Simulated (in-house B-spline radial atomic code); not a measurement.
**Og¹⁵⁺: binding energies from hole states**

How tightly is each shell of Og¹⁵⁺ bound, and how much do the other electrons relax when one leaves?

Method: Dirac-Hartree-Fock, average of configuration, Fermi nucleus, basis-set limit. Code: in-house B-spline radial atomic code version 1.

## Step 1: Starting point

* element: oganesson (Z = 118)
* charge: +15
* electrons: 103
* configuration: [Rn] 5f14 6d3
* Hamiltonian: Dirac-Coulomb
* nucleus: Fermi, rms radius 6.135 fm

The outer shells:

[Rn] 5f14 6d3
```
[Rn] core
5f [↑↓][↑↓][↑↓][↑↓][↑↓][↑↓][↑↓]
6d [↑ ][↑ ][↑ ][  ][  ]
```

The boxes draw the filling by Hund's rule, which heavy ions in jj coupling don't follow; these runs average over all states of the configuration.

The configuration is taken from the isoelectronic series, and need not be the lowest at this charge.

Settings of the run:

```ini
Z = 118
electrons = 103.0
configuration = [Rn] 5f14 6d3
hamiltonian = dirac
method = hf
spin_polarised = False
nucleus = fermi
rms_radius = 6.1351936736526005
mass_number = 295
atomic_mass = 295.216178
speed_of_light = 137.035999084
```

From the earlier run of the reference: total energy -54742.779129 hartree. Levels, eight at most:

```tsv
orbital	occupation	energy (eV)	<r> (bohr)
5d5/2	6	-658.48	0.5446
6s1/2	2	-484.89	0.7945
6p1/2	2	-430.06	0.8244
5f5/2	6	-424.57	0.5964
5f7/2	8	-414.36	0.6092
6p3/2	4	-343.10	0.9897
6d3/2	1.2	-273.34	1.100
6d5/2	1.8	-263.95	1.145
```

## Step 2: The 3d3/2 hole

In configurations, a minus sign after the shell means j = l − 1/2 and a plus sign j = l + 1/2; the count of electrons follows.

Settings: those of step 1 with these lines changed.

```diff
@@ -1,4 +1,4 @@
 Z = 118
-electrons = 103.0
-configuration = [Rn] 5f14 6d3
+electrons = 102.0
+configuration = 1s2 2s2 2p6 3s2 3p6 3d-3 3d+6 4s2 4p6 4d10 4f14 5s2 5p6 5d10 5f14 6s2 6p6 6d3
 hamiltonian = dirac
```

The program writes no log. Results of the run, from its result record (rounded, main fields):

```text
{
  "status": "converged",
  "scf [iteration, energy, orbital gradient]": [
    [1, -54337.8884906, 5.12],
    [2, -54424.156095, 1.56],
    [3, -54446.4396869, 0.425],
    [4, -54448.0945132, 0.146],
    [5, -54448.2243852, 0.0495],
    [6, -54448.2470363, 0.0159],
    [7, -54448.2490812, 0.000506],
    [8, -54448.2490831, 6.15e-05],
    [9, -54448.2490832, 9.08e-07]
  ],
  "energy [hartree]": {"total": -54448.2490832, "kinetic": 83258.1911766, "nuclear": -154716.969048, "coulomb": 17734.8242472, "exact_exchange": -724.295458732},
  "breit [hartree]": {"gaunt": 108.8028, "retardation": -10.73381, "frequency_dependence": -3.199605},
  "qed [hartree]": {"uehling": -46.87052, "wichmann_kroll": 3.027281},
  "recoil [hartree]": 0.04471771,
  "orbitals [hartree, bohr; first row names the columns]": [
    ["name", "occ", "eps", "<r>"],
    ["1s1/2", 2.0, -8202.9386, 0.0088239],
    ["2s1/2", 2.0, -1736.2357, 0.036109],
    ["2p1/2", 2.0, -1699.1435, 0.02742],
    ["2p3/2", 4.0, -1155.9263, 0.041941],
    ["3s1/2", 2.0, -486.35068, 0.096539],
    ["3p1/2", 2.0, -466.65799, 0.088571],
    ["3p3/2", 4.0, -333.02726, 0.11423],
    ["3d3/2", 3.0, -301.98152, 0.097533],
    ["3d5/2", 6.0, -280.89456, 0.1038],
    ["4s1/2", 2.0, -153.65772, 0.20688],
    ["4p1/2", 2.0, -143.75487, 0.20162],
    ["4p3/2", 4.0, -104.23469, 0.24675],
    ["4d3/2", 4.0, -88.511521, 0.23707],
    ["4d5/2", 6.0, -82.58013, 0.24884],
    ["4f5/2", 6.0, -62.058553, 0.22718],
    ["4f7/2", 8.0, -60.369684, 0.23218],
    ["5s1/2", 2.0, -51.005742, 0.40622],
    ["5p1/2", 2.0, -46.288774, 0.40988],
    ["5p3/2", 4.0, -34.480753, 0.4933],
    ["5d3/2", 4.0, -27.40693, 0.51388],
    ["5d5/2", 6.0, -25.77579, 0.53655],
    ["5f5/2", 6.0, -17.054352, 0.58259],
    ["5f7/2", 8.0, -16.680667, 0.59423],
    ["6s1/2", 2.0, -19.006398, 0.78316],
    ["6p1/2", 2.0, -16.960301, 0.81089],
    ["6p3/2", 4.0, -13.629601, 0.97011],
    ["6d3/2", 1.2, -10.994637, 1.071],
    ["6d5/2", 1.8, -10.628024, 1.1129]
  ],
  "sum_r [bohr^k]": {"-1": 1312.734, "1": 37.00739, "2": 23.78707},
  "energy_minus_base [hartree]": 294.530046
}
```

Run time: 1.8 s. Hardware: 1 thread, shared host.

energy_minus_base is the energy less that of the reference run.

Radial density 4πr²n(r) and radial functions P(r) = rR(r):

```tsv
r (bohr)	4πr²n	3d5/2	6d5/2
0.00116	119.8	0.0003	0.0000
0.00178	163.8	0.0009	0.0002
0.00273	205.9	0.0030	0.0005
0.00418	230.1	0.0095	0.0016
0.00641	222.3	0.0299	0.0050
0.00982	193.4	0.0897	0.0149
0.0151	192.5	0.2544	0.0419
0.0231	233.2	0.6449	0.1043
0.0354	225.4	1.4158	0.2186
0.0543	199.6	2.4989	0.3395
0.0832	240.3	3.1895	0.2734
0.128	178.9	2.5313	-0.1594
0.196	199.6	1.0207	-0.4633
0.300	105.2	0.1583	0.1524
0.460	88.05	0.0059	0.6575
0.705	47.36	-0.0001	-0.3698
1.08	15.44	0.0000	-1.1687
1.66	1.309	0.0000	-0.5426
2.54	0.007865	0.0000	-0.0518
3.90	6.291e-07	0.0000	-0.0005
```

Clear maxima of the radial density (full grid of the record): 0.0052, 0.029, 0.083, 0.20 bohr.

X-ray form factor of the spherical density:

```tsv
sinθ/λ (1/Å)	f (electrons)
0	102.000
0.1	100.281
0.2	95.514
0.3	88.684
0.4	80.968
0.6	66.387
0.8	55.171
1	47.027
1.4	36.349
1.8	29.490
2.5	20.866
4	12.551
6	8.377
```

## Step 3: The 3d5/2 hole

Settings of the run:

```ini
Z = 118
electrons = 102.0
configuration = 1s2 2s2 2p6 3s2 3p6 3d-4 3d+5 4s2 4p6 4d10 4f14 5s2 5p6 5d10 5f14 6s2 6p6 6d3
hamiltonian = dirac
method = hf
spin_polarised = False
nucleus = fermi
rms_radius = 6.1351936736526005
mass_number = 295
atomic_mass = 295.216178
speed_of_light = 137.035999084
```

Results of the run:

```text
{
  "status": "converged",
  "scf [iteration, energy, orbital gradient]": [
    [1, -54358.6366191, 5.14],
    [2, -54445.1728779, 1.55],
    [3, -54467.3423724, 0.425],
    [4, -54468.9928213, 0.146],
    [5, -54469.1230867, 0.0494],
    [6, -54469.1456044, 0.0159],
    [7, -54469.1476802, 0.000508],
    [8, -54469.1476821, 6.12e-05],
    [9, -54469.1476822, 9.08e-07]
  ],
  "energy [hartree]": {"total": -54469.1476822, "kinetic": 83322.6744564, "nuclear": -154813.469218, "coulomb": 17746.5600575, "exact_exchange": -724.912977695},
  "breit [hartree]": {"gaunt": 109.0931, "retardation": -10.7401, "frequency_dependence": -3.184983},
  "qed [hartree]": {"uehling": -46.86706, "wichmann_kroll": 3.027078},
  "recoil [hartree]": 0.04465031,
  "orbitals [hartree, bohr; first row names the columns]": [
    ["name", "occ", "eps", "<r>"],
    ["1s1/2", 2.0, -8202.0997, 0.0088239],
    ["2s1/2", 2.0, -1735.5533, 0.036112],
    ["2p1/2", 2.0, -1698.6305, 0.02743],
    ["2p3/2", 4.0, -1155.0773, 0.041941],
    ["3s1/2", 2.0, -486.11994, 0.096564],
    ["3p1/2", 2.0, -467.07853, 0.088588],
    ["3p3/2", 4.0, -332.60635, 0.1143],
    ["3d3/2", 4.0, -301.87095, 0.097126],
    ["3d5/2", 5.0, -280.60995, 0.10432],
    ["4s1/2", 2.0, -153.61659, 0.20692],
    ["4p1/2", 2.0, -143.769, 0.20162],
    ["4p3/2", 4.0, -104.18671, 0.24683],
    ["4d3/2", 4.0, -88.588772, 0.23734],
    ["4d5/2", 6.0, -82.483707, 0.24864],
    ["4f5/2", 6.0, -62.187347, 0.22689],
    ["4f7/2", 8.0, -60.266808, 0.23251],
    ["5s1/2", 2.0, -50.997749, 0.40628],
    ["5p1/2", 2.0, -46.29296, 0.40989],
    ["5p3/2", 4.0, -34.46973, 0.49343],
    ["5d3/2", 4.0, -27.425484, 0.51372],
    ["5d5/2", 6.0, -25.754815, 0.53684],
    ["5f5/2", 6.0, -17.081212, 0.58191],
    ["5f7/2", 8.0, -16.662111, 0.59483],
    ["6s1/2", 2.0, -19.00472, 0.78324],
    ["6p1/2", 2.0, -16.960918, 0.81089],
    ["6p3/2", 4.0, -13.626986, 0.97029],
    ["6d3/2", 1.2, -10.998673, 1.0706],
    ["6d5/2", 1.8, -10.623112, 1.1134]
  ],
  "sum_r [bohr^k]": {"-1": 1313.552, "1": 37.00751, "2": 23.79327},
  "energy_minus_base [hartree]": 273.631447
}
```

Run time: 1.8 s. Hardware: 1 thread, shared host.

## Step 4: The 4s hole

Settings of the run:

```ini
Z = 118
electrons = 102.0
configuration = 1s2 2s2 2p6 3s2 3p6 3d10 4s1 4p6 4d10 4f14 5s2 5p6 5d10 5f14 6s2 6p6 6d3
hamiltonian = dirac
method = hf
spin_polarised = False
nucleus = fermi
rms_radius = 6.1351936736526005
mass_number = 295
atomic_mass = 295.216178
speed_of_light = 137.035999084
```

Results of the run:

```text
{
  "status": "converged",
  "scf [iteration, energy, orbital gradient]": [
    [1, -54483.1690241, 5.11],
    [2, -54570.6360305, 1.52],
    [3, -54591.4576621, 0.422],
    [4, -54593.0441067, 0.146],
    [5, -54593.1760908, 0.0483],
    [6, -54593.1971291, 0.0206],
    [7, -54593.199399, 0.000514],
    [8, -54593.1994008, 6.47e-05],
    [9, -54593.1994009, 8.26e-07]
  ],
  "energy [hartree]": {"total": -54593.1994009, "kinetic": 83260.9632883, "nuclear": -154962.455995, "coulomb": 17836.7932658, "exact_exchange": -728.499960079},
  "breit [hartree]": {"gaunt": 109.3691, "retardation": -10.79322, "frequency_dependence": -3.206184},
  "qed [hartree]": {"uehling": -46.60076, "wichmann_kroll": 3.011738},
  "recoil [hartree]": 0.0440871,
  "orbitals [hartree, bohr; first row names the columns]": [
    ["name", "occ", "eps", "<r>"],
    ["1s1/2", 2.0, -8199.2001, 0.0088236],
    ["2s1/2", 2.0, -1732.0065, 0.036119],
    ["2p1/2", 2.0, -1695.2054, 0.027428],
    ["2p3/2", 4.0, -1151.781, 0.041958],
    ["3s1/2", 2.0, -483.77707, 0.096786],
    ["3p1/2", 2.0, -464.5238, 0.08875],
    ["3p3/2", 4.0, -330.94859, 0.11452],
    ["3d3/2", 4.0, -299.40106, 0.097435],
    ["3d5/2", 6.0, -278.38141, 0.1042],
    ["4s1/2", 1.0, -153.17052, 0.20803],
    ["4p1/2", 2.0, -142.77872, 0.20229],
    ["4p3/2", 4.0, -103.56112, 0.24778],
    ["4d3/2", 4.0, -88.044625, 0.2384],
    ["4d5/2", 6.0, -82.065049, 0.25001],
    ["4f5/2", 6.0, -61.728084, 0.22837],
    ["4f7/2", 8.0, -59.948516, 0.23369],
    ["5s1/2", 2.0, -50.845656, 0.4068],
    ["5p1/2", 2.0, -46.188232, 0.41075],
    ["5p3/2", 4.0, -34.392985, 0.49439],
    ["5d3/2", 4.0, -27.35232, 0.51503],
    ["5d5/2", 6.0, -25.702622, 0.53801],
    ["5f5/2", 6.0, -17.03748, 0.58374],
    ["5f7/2", 8.0, -16.642675, 0.59603],
    ["6s1/2", 2.0, -18.97335, 0.7844],
    ["6p1/2", 2.0, -16.940842, 0.81195],
    ["6p3/2", 4.0, -13.608812, 0.97161],
    ["6d3/2", 1.2, -10.98166, 1.0725],
    ["6d5/2", 1.8, -10.610292, 1.1149]
  ],
  "sum_r [bohr^k]": {"-1": 1314.805, "1": 36.99827, "2": 23.85866},
  "energy_minus_base [hartree]": 149.579728
}
```

It took 1.7 s on 1 thread, shared host.

(Continued in part 2 of 2.)
